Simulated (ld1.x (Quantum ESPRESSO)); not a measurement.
# Li: generating and testing an ultrasoft potential

Do these settings give a usable potential? It is generated, then checked for transferability, scattering, ghosts and hardness.

The numbers are computed with ld1.x (Quantum ESPRESSO) 7.5 (LDA (PW92), scalar-relativistic, spin-unpolarised reference atom).

### Step 1. Starting point

Typed settings, in words:

| Item | Value |
| --- | --- |
| element | lithium (Li, Z = 3) |
| type | ultrasoft |
| frozen core | none |
| valence charge | 3 |
| reference configuration | 1s2 2s1 2p0 |
| partial waves | 1s (bound): rcut 0.90, rcutus 1.10 bohr; 2s (bound): rcut 0.90, rcutus 1.10 bohr; 2p (bound, empty): rcut 3.90, rcutus 4.35 bohr; 2p channel at 4.7 Ry: rcut 3.90, rcutus 4.35 bohr; 3d channel at 0.4 Ry: rcut 4.10, rcutus 5.98 bohr |
| local potential | all-electron potential smoothed inside 3.25 bohr (lloc = -1) |
| core correction | not asked for |
| augmentation charge | PSQ, inside the norm-conserving radii |

The nodes and maxima of the atom's own shells, from an earlier all-electron run, set the scale for the radii.

All-electron outer shells of the reference configuration (LDA (PW92), scalar-relativistic, ld1.x):

```tsv
shell	level (eV)	outermost node (bohr)	outermost maximum (bohr)
1s	-51.11	–	0.36
2s	-2.87	0.84	3.12
2p	-1.13	–	3.91
```

### Step 2. Generation

Input file Li.in:

```
 &input
   title='Li', zed=3., rel=1, dft='PW', iswitch=3,
   config='[He] 2s1 2p0 3d-2',
   nld=3, rlderiv=6.50, eminld=-6.0, emaxld=5.0, deld=0.02
 /
 &inputp
   pseudotype=3, tm=.true., lloc=-1, rcloc=3.25,
   nlcc=.false.,
   which_augfun='PSQ', rmatch_augfun_nc=.true.,
   file_pseudopw='Li.UPF', file_wfcaegen='ae.wfc', file_wfcncgen='nc.wfc', file_beta='beta', file_chi='chi', file_wfcusgen='us.wfc'
 /
5
1S  1  0   2.00   0.00  0.90  1.10  0.0
2S  2  0   1.00   0.00  0.90  1.10  0.0
2P  2  1   0.00   0.00  3.90  4.35  0.0
2P  2  1   0.00   4.70  3.90  4.35  0.0
3D  3  2  -2.00   0.40  4.10  5.98  0.0
 &test
   configts(1)='1s2 2s1 2p0'
 /
```

Run with:

```
ld1.x < Li.in > Li.out
```

The output, Li.out (without the banner and most projector matrices):

```text
     Program LD1 v.7.5

     !!!!!!!!!!!!!!!!!!! WARNING !!!!!!!!!!!!!!!!!!!!!!!
     Message from routine ld1_readin:
     US requires at least two energies per channel 3D
     !!!!!!!!!!!!!!!!!!!!!!!!!!!!!!!!!!!!!!!!!!!!!!!!!!!
     --------------------------- All-electron run ----------------------------

     Li
     scalar relativistic calculation

     atomic number is  3.00
     dft =PW   lsd =0 sic =0 latt =0  beta=0.20 tr2=1.0E-14
     Exchange-correlation= PW
                           (   1   4   0   0   0   0   0)
     mesh =1017 r(mesh) =  99.62247 a.u. xmin = -7.00 dx = 0.01250
     1 Ry =  13.60569312 eV, c = 137.03599908

     n l     nl                  e(Ry)          e(Ha)          e(eV)
     1 0     1S 1( 2.00)        -3.7567        -1.8784       -51.1131
     2 0     2S 1( 1.00)        -0.2112        -0.1056        -2.8737
     2 1     2P 1( 0.00)        -0.0828        -0.0414        -1.1264

     final scf error:  4.5E-15 reached in  14 iterations

     Etot =     -14.670761 Ry,      -7.335380 Ha,    -199.605871 eV

     Ekin =      14.478460 Ry,       7.239230 Ha,     196.989483 eV
     Encl =     -33.827576 Ry,     -16.913788 Ha,    -460.247624 eV
     Eh   =       7.982305 Ry,       3.991153 Ha,     108.604799 eV
     Exc  =      -3.303950 Ry,      -1.651975 Ha,     -44.952529 eV

     normalization and overlap integrals

     s(1S/1S) =  1.000000  <r> =   0.5887  <r2> =    0.4763  r(max) =   0.3638
     s(2S/2S) =  1.000000  <r> =   3.9332  <r2> =   18.4634  r(max) =   3.1233
     s(2P/2P) =  1.000000  <r> =   5.0143  <r2> =   31.0248  r(max) =   3.9114

     ------------------------ End of All-electron run ------------------------

     --------------------- Generating US pseudopotential ---------------------

      Generating local potential from pseudized AE potential:
      Matching radius rcloc =   3.2500

      Local pseudo, rcloc= 3.243 Estimated cut-off energy=     2.18 Ry
      Wfc-us  1S rcutus= 1.107  Estimated cut-off energy=    41.39 Ry
      Wfc-us  2S rcutus= 1.107  Estimated cut-off energy=    88.40 Ry
      Wfc-us  2P rcutus= 4.377  Estimated cut-off energy=     3.95 Ry
      Wfc-us  2P rcutus= 4.377  Estimated cut-off energy=     6.15 Ry
      Wfc-us  3D rcutus= 5.908  Estimated cut-off energy=     3.78 Ry

     Q pseudized with Bessel functions
     Expected ecutrho=     425.0494 due to l1=  0   l2=  2

     ------------------- End of pseudopotential generation -------------------

     [... the all-electron block is printed once more ...]


     Computing logarithmic derivative in   6.48932
     Computing logarithmic derivative in   6.48932
     Computing the partial wave expansion
     R is outside the sphere for l=    0 j= 0.00
     R is outside the sphere for l=    0 j= 0.00
     R is outside the sphere for l=    1 j= 0.00
     R is outside the sphere for l=    1 j= 0.00
     R is outside the sphere for l=    2 j= 0.00

     ---------------------- Testing the pseudopotential ----------------------

     Li
     scalar relativistic calculation

     atomic number is  3.00   valence charge is  3.00
     dft =PW   lsd =0 sic =0 latt =0  beta=0.20 tr2=1.0E-14
     mesh =1017 r(mesh) =  99.62247 xmin = -7.00 dx = 0.01250

     n l     nl             e AE (Ry)        e PS (Ry)    De AE-PS (Ry)
     1 0     1S   1( 2.00)       -3.75674       -3.75673       -0.00001
     2 0     2S   1( 1.00)       -0.21122       -0.21122       -0.00000
     2 1     2P   1( 0.00)       -0.08279       -0.08279       -0.00000

     eps = 5.0E-18  iter =  4

     Etot =     -14.670761 Ry,      -7.335380 Ha,    -199.605871 eV
     Etotps =   -14.420820 Ry,      -7.210410 Ha,    -196.205257 eV

     Ekin =       5.514389 Ry,       2.757194 Ha,      75.027082 eV
     Encl =     -13.952667 Ry,      -6.976333 Ha,    -189.835704 eV
     Ehrt =       7.683275 Ry,       3.841637 Ha,     104.536278 eV
     Ecxc =      -3.153767 Ry,      -1.576884 Ha,     -42.909187 eV
     Epseu=     -10.512050 Ry,      -5.256025 Ha,    -143.023726 eV

     ---------------------- End of pseudopotential test ----------------------
```

Wall time 3.4 s (1 thread of Intel Xeon Platinum 8559C, shared host). This counts the later configuration tests of the new file too.

Partial waves on a coarse radial grid (AE all-electron, PS pseudo):

| r (bohr) | 2p AE | 2p PS | 2s AE | 2s PS |
| --- | --- | --- | --- | --- |
| 0.299 | 0.0285 | 0.0094 | -0.1907 | -0.2477 |
| 0.598 | 0.0823 | 0.0364 | -0.1122 | -0.1653 |
| 0.897 | 0.1405 | 0.0783 | 0.0261 | 0.0230 |
| 1.196 | 0.1959 | 0.1307 | 0.1614 | 0.1614 |
| 1.495 | 0.2462 | 0.1885 | 0.2752 | 0.2752 |
| 1.794 | 0.2909 | 0.2463 | 0.3642 | 0.3642 |
| 2.093 | 0.3296 | 0.2997 | 0.4298 | 0.4298 |
| 2.392 | 0.3620 | 0.3452 | 0.4745 | 0.4745 |
| 2.691 | 0.3879 | 0.3806 | 0.5012 | 0.5012 |
| 2.990 | 0.4072 | 0.4057 | 0.5128 | 0.5128 |
| 3.289 | 0.4204 | 0.4212 | 0.5123 | 0.5123 |
| 3.588 | 0.4279 | 0.4289 | 0.5023 | 0.5023 |
| 3.887 | 0.4303 | 0.4307 | 0.4850 | 0.4850 |
| 4.186 | 0.4283 | 0.4283 | 0.4626 | 0.4626 |
| 4.485 | 0.4225 | 0.4225 | 0.4366 | 0.4366 |
| 4.784 | 0.4135 | 0.4135 | 0.4085 | 0.4085 |
| 5.083 | 0.4020 | 0.4020 | 0.3793 | 0.3793 |
| 5.382 | 0.3884 | 0.3884 | 0.3498 | 0.3498 |
| 5.681 | 0.3732 | 0.3732 | 0.3208 | 0.3208 |
| 5.980 | 0.3568 | 0.3568 | 0.2927 | 0.2927 |
| 6.279 | 0.3397 | 0.3397 | 0.2658 | 0.2658 |
| 6.578 | 0.3221 | 0.3221 | 0.2405 | 0.2405 |
| 6.877 | 0.3044 | 0.3044 | 0.2167 | 0.2167 |
| 7.176 | 0.2867 | 0.2867 | 0.1947 | 0.1947 |
| 7.475 | 0.2693 | 0.2693 | 0.1744 | 0.1744 |
| 7.774 | 0.2522 | 0.2522 | 0.1559 | 0.1559 |

### Step 3. Configuration tests

Input file Li.test.in:

```
 &input
   title='Li', zed=3., rel=1, dft='PW', iswitch=2,
   config='[He] 2s1 2p0 3d-2'
 /
 &test
   file_pseudo='Li.UPF', nconf=7,
   configts(1)='1s2 2s1 2p0',
   configts(2)='1s2 2s0 2p0',
   configts(3)='1s2 2s0.5 2p0',
   configts(4)='1s2 2s0 2p1',
   configts(5)='1s1 2s1 2p0',
   configts(6)='1s2 2s1 2p0', lsdts(6)=1,
   configts(7)='1s2 2s0.5 2p0', lsdts(7)=1
 /
```

Run with:

```
ld1.x < Li.test.in > Li.test.out
```

Li.test.out, the pseudopotential blocks, each with the warnings that came before it:

```text
     ---------------------- Testing the pseudopotential ----------------------

     Li
     scalar relativistic calculation

     atomic number is  3.00   valence charge is  3.00
     dft =PW   lsd =0 sic =0 latt =0  beta=0.20 tr2=1.0E-14
     mesh =1017 r(mesh) =  99.62247 xmin = -7.00 dx = 0.01250

     n l     nl             e AE (Ry)        e PS (Ry)    De AE-PS (Ry)
     1 0     1S   1( 2.00)       -3.75674       -3.75673       -0.00001
     2 0     2S   1( 1.00)       -0.21122       -0.21122       -0.00000
     2 1     2P   1( 0.00)       -0.08279       -0.08279       -0.00000

     eps = 5.0E-18  iter =  4

     Etot =     -14.670761 Ry,      -7.335380 Ha,    -199.605871 eV
     Etotps =   -14.420820 Ry,      -7.210410 Ha,    -196.205257 eV

     Ekin =       5.514389 Ry,       2.757194 Ha,      75.027082 eV
     Encl =     -13.952667 Ry,      -6.976333 Ha,    -189.835704 eV
     Ehrt =       7.683275 Ry,       3.841637 Ha,     104.536278 eV
     Ecxc =      -3.153767 Ry,      -1.576884 Ha,     -42.909187 eV
     Epseu=     -10.512050 Ry,      -5.256025 Ha,    -143.023726 eV

     ---------------------- End of pseudopotential test ----------------------

     Warning: n=1, l=0 expected 0 nodes, found 1
     Warning: n=2, l=1 expected 0 nodes, found 1
     ---------------------- Testing the pseudopotential ----------------------

     Li
     scalar relativistic calculation

     atomic number is  3.00   valence charge is  3.00
     dft =PW   lsd =0 sic =0 latt =0  beta=0.20 tr2=1.0E-14
     mesh =1017 r(mesh) =  99.62247 xmin = -7.00 dx = 0.01250

     n l     nl             e AE (Ry)        e PS (Ry)    De AE-PS (Ry)
     1 0     1S   1( 2.00)       -4.38025       -4.37872       -0.00153
     2 0     2S   1( 0.00)       -0.47987       -0.47969       -0.00018
     2 1     2P   1( 0.00)       -0.33584       -0.33584        0.00000

     eps = 8.6E-16  iter =  5

     Etot =     -14.285865 Ry,      -7.142933 Ha,    -194.369102 eV
     Etotps =   -14.035944 Ry,      -7.017972 Ha,    -190.968741 eV
     dEtot_ae =       0.384895 Ry
     dEtot_ps =       0.384877 Ry,   Delta E=       0.000019 Ry

     Ekin =       4.990867 Ry,       2.495434 Ha,      67.904210 eV
     Encl =     -12.124178 Ry,      -6.062089 Ha,    -164.957840 eV
     Ehrt =       6.192619 Ry,       3.096310 Ha,      84.254877 eV
     Ecxc =      -2.911288 Ry,      -1.455644 Ha,     -39.610095 eV
     Epseu=     -10.183964 Ry,      -5.091982 Ha,    -138.559893 eV

     ---------------------- End of pseudopotential test ----------------------

     ---------------------- Testing the pseudopotential ----------------------

     Li
     scalar relativistic calculation

     atomic number is  3.00   valence charge is  3.00
     dft =PW   lsd =0 sic =0 latt =0  beta=0.20 tr2=1.0E-14
     mesh =1017 r(mesh) =  99.62247 xmin = -7.00 dx = 0.01250

     n l     nl             e AE (Ry)        e PS (Ry)    De AE-PS (Ry)
     1 0     1S   1( 2.00)       -4.04200       -4.04155       -0.00045
     2 0     2S   1( 0.50)       -0.39090       -0.39090       -0.00000
     2 1     2P   1( 0.00)       -0.24708       -0.24845        0.00138

     eps = 5.3E-17  iter =  6

     Etot =     -14.520610 Ry,      -7.260305 Ha,    -197.562960 eV
     Etotps =   -14.270668 Ry,      -7.135334 Ha,    -194.162323 eV
     dEtot_ae =       0.150151 Ry
     dEtot_ps =       0.150153 Ry,   Delta E=      -0.000002 Ry

     Ekin =       5.322689 Ry,       2.661344 Ha,      72.418873 eV
     Encl =     -13.113584 Ry,      -6.556792 Ha,    -178.419403 eV
     Ehrt =       6.940968 Ry,       3.470484 Ha,      94.436682 eV
     Ecxc =      -3.026418 Ry,      -1.513209 Ha,     -41.176510 eV
     Epseu=     -10.394323 Ry,      -5.197161 Ha,    -141.421966 eV

     ---------------------- End of pseudopotential test ----------------------

     ---------------------- Testing the pseudopotential ----------------------

     Li
     scalar relativistic calculation

     atomic number is  3.00   valence charge is  3.00
     dft =PW   lsd =0 sic =0 latt =0  beta=0.20 tr2=1.0E-14
     mesh =1017 r(mesh) =  99.62247 xmin = -7.00 dx = 0.01250

     n l     nl             e AE (Ry)        e PS (Ry)    De AE-PS (Ry)
     1 0     1S   1( 2.00)       -3.86284       -3.85046       -0.01238  !
     2 0     2S   1( 0.00)       -0.24563       -0.24398       -0.00165
     2 1     2P   1( 1.00)       -0.11624       -0.11571       -0.00053

     eps = 6.0E-15  iter = 16

     Etot =     -14.541936 Ry,      -7.270968 Ha,    -197.853116 eV
     Etotps =   -14.292487 Ry,      -7.146243 Ha,    -194.459186 eV
     dEtot_ae =       0.128825 Ry
     dEtot_ps =       0.128334 Ry,   Delta E=       0.000491 Ry

     Ekin =       5.165932 Ry,       2.582966 Ha,      70.286084 eV
     Encl =     -13.689919 Ry,      -6.844960 Ha,    -186.260840 eV
     Ehrt =       7.447983 Ry,       3.723991 Ha,     101.334969 eV
     Ecxc =      -3.104668 Ry,      -1.552334 Ha,     -42.241166 eV
     Epseu=     -10.111814 Ry,      -5.055907 Ha,    -137.578234 eV

     ---------------------- End of pseudopotential test ----------------------

     BEWARE! Errors in PS-KS equations
     Warning: n=2, l=0 expected 1 nodes, found 2
     ---------------------- Testing the pseudopotential ----------------------

     Li
     scalar relativistic calculation

     atomic number is  3.00   valence charge is  3.00
     dft =PW   lsd =0 sic =0 latt =0  beta=0.20 tr2=1.0E-14
     mesh =1017 r(mesh) =  99.62247 xmin = -7.00 dx = 0.01250

     n l     nl             e AE (Ry)        e PS (Ry)    De AE-PS (Ry)
     1 0     1S   1( 1.00)       -6.22221       -6.10716       -0.11505  !
     2 0     2S   1( 1.00)       -0.90387       -0.92783        0.02396  !
     2 1     2P   1( 0.00)       -0.74610       -0.74610        0.00000

     eps = 1.1E-15  iter = 17

     Etot =      -9.717759 Ry,      -4.858880 Ha,    -132.216848 eV
     Etotps =    -7.034988 Ry,      -3.517494 Ha,     -95.715891 eV
     dEtot_ae =       4.953002 Ry
     dEtot_ps =       7.385832 Ry,   Delta E=      -2.432830 Ry

     Ekin =      -7.034988 Ry,      -3.517494 Ha,     -95.715891 eV
     Encl =       0.000000 Ry,       0.000000 Ha,       0.000000 eV
     Ehrt =       0.000000 Ry,       0.000000 Ha,       0.000000 eV
     Ecxc =       0.000000 Ry,       0.000000 Ha,       0.000000 eV

     ---------------------- End of pseudopotential test ----------------------

     ---------------------- Testing the pseudopotential ----------------------

     Li
     scalar relativistic calculation

     atomic number is  3.00   valence charge is  3.00
     dft =PW   lsd =1 sic =0 latt =0  beta=0.20 tr2=1.0E-14
     mesh =1017 r(mesh) =  99.62247 xmin = -7.00 dx = 0.01250

     n l     nl             e AE (Ry)        e PS (Ry)    De AE-PS (Ry)
     1 0     1S   1( 1.00)       -3.74950       -3.74895       -0.00055
     2 0     2S   1( 1.00)       -0.23261       -0.23260       -0.00002
     2 1     2P   1( 0.00)       -0.09837       -0.09811       -0.00025
     1 0     1S   2( 1.00)       -3.73404       -3.73478        0.00074
     2 0     2S   2( 0.00)       -0.14794       -0.14797        0.00003
     2 1     2P   2( 0.00)       -0.03623       -0.03647        0.00025

     eps = 7.7E-17  iter =  6

     Etot =     -14.688111 Ry,      -7.344056 Ha,    -199.841933 eV
     Etotps =   -14.438158 Ry,      -7.219079 Ha,    -196.441150 eV
     dEtot_ae =      -0.017350 Ry
     dEtot_ps =      -0.017338 Ry,   Delta E=      -0.000012 Ry

     Ekin =       5.545246 Ry,       2.772623 Ha,      75.446920 eV
     Encl =     -13.993378 Ry,      -6.996689 Ha,    -190.389611 eV
     Ehrt =       7.719895 Ry,       3.859947 Ha,     105.034519 eV
     Ecxc =      -3.179089 Ry,      -1.589545 Ha,     -43.253711 eV
     Epseu=     -10.530832 Ry,      -5.265416 Ha,    -143.279267 eV

     ---------------------- End of pseudopotential test ----------------------

     ---------------------- Testing the pseudopotential ----------------------

     Li
     scalar relativistic calculation

     atomic number is  3.00   valence charge is  3.00
     dft =PW   lsd =1 sic =0 latt =0  beta=0.20 tr2=1.0E-14
     mesh =1017 r(mesh) =  99.62247 xmin = -7.00 dx = 0.01250

     n l     nl             e AE (Ry)        e PS (Ry)    De AE-PS (Ry)
     1 0     1S   1( 1.00)       -4.04182       -4.04100       -0.00082
     2 0     2S   1( 0.50)       -0.41045       -0.41043       -0.00002
     2 1     2P   1( 0.00)       -0.26344       -0.26447        0.00103
     1 0     1S   2( 1.00)       -4.03206       -4.03207        0.00001
     2 0     2S   2( 0.00)       -0.34553       -0.34555        0.00001
     2 1     2P   2( 0.00)       -0.20800       -0.20969        0.00169

     eps = 5.2E-17  iter =  6

     Etot =     -14.527409 Ry,      -7.263704 Ha,    -197.655468 eV
     Etotps =   -14.277462 Ry,      -7.138731 Ha,    -194.254770 eV
     dEtot_ae =       0.143352 Ry
     dEtot_ps =       0.143358 Ry,   Delta E=      -0.000006 Ry

     Ekin =       5.334897 Ry,       2.667448 Ha,      72.584968 eV
     Encl =     -13.126896 Ry,      -6.563448 Ha,    -178.600512 eV
     Ehrt =       6.952173 Ry,       3.476086 Ha,      94.589131 eV
     Ecxc =      -3.035715 Ry,      -1.517857 Ha,     -41.303002 eV
     Epseu=     -10.401922 Ry,      -5.200961 Ha,    -141.525356 eV

     ---------------------- End of pseudopotential test ----------------------
```

1 test gave no usable energy difference (1s1 2s1 2p0).

Excitation and ionisation energies from 1s2 2s1 2p0, with the error of the potential. Spin-polarised rows fill open shells by Hund's rule and count from the unpolarised reference. A star marks tests that logged a warning.

```tsv
valence configuration	charge	ΔE all-electron (eV)	error AE − PS (meV)
1s2 2s0 2p0 *	+1	5.237	+0.3
1s2 2s0.5 2p0	+0.5	2.043	0.0
1s2 2s0 2p1	0	1.753	+6.7
1s2 2s1 2p0 (spin-polarised)	0	-0.236	-0.2
1s2 2s0.5 2p0 (spin-polarised)	+0.5	1.950	-0.1
```

### Step 4. Does it scatter like the atom?

Taken from the files of the generation run. The phase is arctan(r·u′/u) with u = r·R, unwrapped, with energies in Ry. A pole is an energy at which the radial function vanishes at the test radius. The pseudo phase is shifted by a multiple of π to meet the all-electron one at the reference energy. Levels narrower than the energy grid can be missing from the poles. The last column is the largest difference on the grid between −1 and +1 Ry.

| channel | radius (bohr) | reference (Ry) | poles AE | poles PS | window around the reference with phases within 0.05 rad (Ry) | largest difference near zero (rad) |
| --- | --- | --- | --- | --- | --- | --- |
| s | 6.49 | -0.21 | -0.15, 0.72, 2.14, 4.09 | -0.15, 0.72, 2.16, 4.17 | below 1.3 | 0.005 |
| p | 6.49 | -0.08 | 0.01, 0.78, 2.03, 3.79 | 0.01, 0.81, 2.91, 4.25 | below 0.2 | 0.098 |
| d | 6.49 | 0.40 | 0.46, 1.52, 3.07 | 0.46, 1.01, 2.10 | below 0.9 | 0.025 |

Phases (rad) along the scan:

| E (Ry) | p AE | p PS | d AE | d PS |
| --- | --- | --- | --- | --- |
| -6.00 | 1.507 | 1.507 | 1.508 | 1.508 |
| -5.48 | 1.504 | 1.504 | 1.505 | 1.505 |
| -4.96 | 1.501 | 1.501 | 1.502 | 1.502 |
| -4.44 | 1.497 | 1.497 | 1.498 | 1.498 |
| -3.92 | 1.492 | 1.492 | 1.493 | 1.493 |
| -3.40 | 1.486 | 1.486 | 1.488 | 1.488 |
| -2.88 | 1.479 | 1.479 | 1.480 | 1.480 |
| -2.36 | 1.469 | 1.469 | 1.471 | 1.471 |
| -1.84 | 1.454 | 1.454 | 1.458 | 1.458 |
| -1.32 | 1.432 | 1.432 | 1.438 | 1.438 |
| -0.80 | 1.387 | 1.387 | 1.401 | 1.401 |
| -0.28 | 1.186 | 1.183 | 1.296 | 1.298 |
| 0.24 | -2.088 | -2.186 | -1.154 | -1.147 |
| 0.76 | -4.704 | -4.694 | -1.880 | -1.855 |
| 1.28 | -5.401 | -4.897 | -4.621 | -7.459 |
| 1.80 | -7.793 | -7.333 | -4.800 | -7.806 |
| 2.32 | -7.919 | -7.771 | -7.329 | -7.881 |
| 2.84 | -9.241 | -7.847 | -7.814 | -7.952 |
| 3.36 | -10.927 | -7.902 | -7.900 | -8.201 |
| 3.88 | -11.007 | -8.106 | -8.182 | -10.726 |
| 4.40 | -11.091 | -11.063 | -10.881 | -10.922 |
| 4.92 | -13.477 | -13.273 | -10.978 | -10.977 |

### Step 5. Plane-wave convergence, by spherical Bessel functions

A separate test, outside the generator: the pseudo-atom's Hamiltonian at the reference potential is diagonalised in spherical Bessel functions j_l(qr) that vanish at 20 bohr, with q² up to the cutoff.

All-electron valence levels (Ry): 1s -3.7567, 2s -0.2112, 2p -0.0828. The lowest levels of each channel (Ry) by cutoff; the last column sums, over occupied levels, occupation times the distance from the level at 400 Ry. A positive value at high cutoff is not a bound level.

| cutoff (Ry) | s #1 | s #2 | p #1 | d #1 | f #1 | Σ f·Δε (mRy) |
| --- | --- | --- | --- | --- | --- | --- |
| 8 | -3.2147 | -0.1570 | -0.0828 | 0.0446 | 0.0993 | 1138.4 |
| 15 | -3.5877 | -0.1718 | -0.0828 | 0.0446 | 0.0993 | 377.6 |
| 25 | -3.7240 | -0.1839 | -0.0828 | 0.0446 | 0.0993 | 92.7 |
| 45 | -3.7562 | -0.2026 | -0.0828 | 0.0446 | 0.0993 | 9.7 |
| 60 | -3.7565 | -0.2096 | -0.0828 | 0.0446 | 0.0993 | 2.2 |
| 70 | -3.7566 | -0.2109 | -0.0828 | 0.0446 | 0.0993 | 0.7 |
| 90 | -3.7567 | -0.2112 | -0.0828 | 0.0446 | 0.0993 | 0.1 |
| 400 | -3.7567 | -0.2112 | -0.0828 | 0.0446 | 0.0993 | 0.0 |

The sum stays within 10 mRy from 45 Ry and within 1 mRy from 70 Ry. The sum leaves out empty levels, which can need more. Ghost test: no level below the all-electron spectrum of its channel (s, p, d, f tested).

### Step 6. What came out

```
                                                quantity                                        value
               cutoffs for 10 and 1 mRy, occupied levels                              45 Ry and 70 Ry
                                            bound ghosts                                   none found
         largest test error (AE − PS), unpolarised tests  +6.7 meV, for 1s2 2s0 2p1 (1 test unsolved)
largest phase difference near zero energy, channels read                                    0.098 rad
         lowest eigenvalue of the overlap (Bessel basis)                                    0.035 (p)
               density cutoff estimated by the generator                                       425 Ry
```

What this shows: By total energies transferability is good where solved: the largest error is 6.7 meV on 1.8 eV, for 1s2 2s0 2p1. Of the tests 1 gave no usable energy difference, which is a warning in itself. The potential is of middling hardness: the looser tolerance needs 45 Ry. The slowest occupied level is 2s: taken alone it needs 70 Ry to come within 1 mRy, against 45 Ry for 1s. The Bessel-basis test finds no level below the valence levels. Near zero energy the largest phase difference among the channels read is 0.10 rad, in the p channel. In the d channel the atom's pole at 1.52 Ry sits lower, at 1.01 Ry, in the pseudo curve.
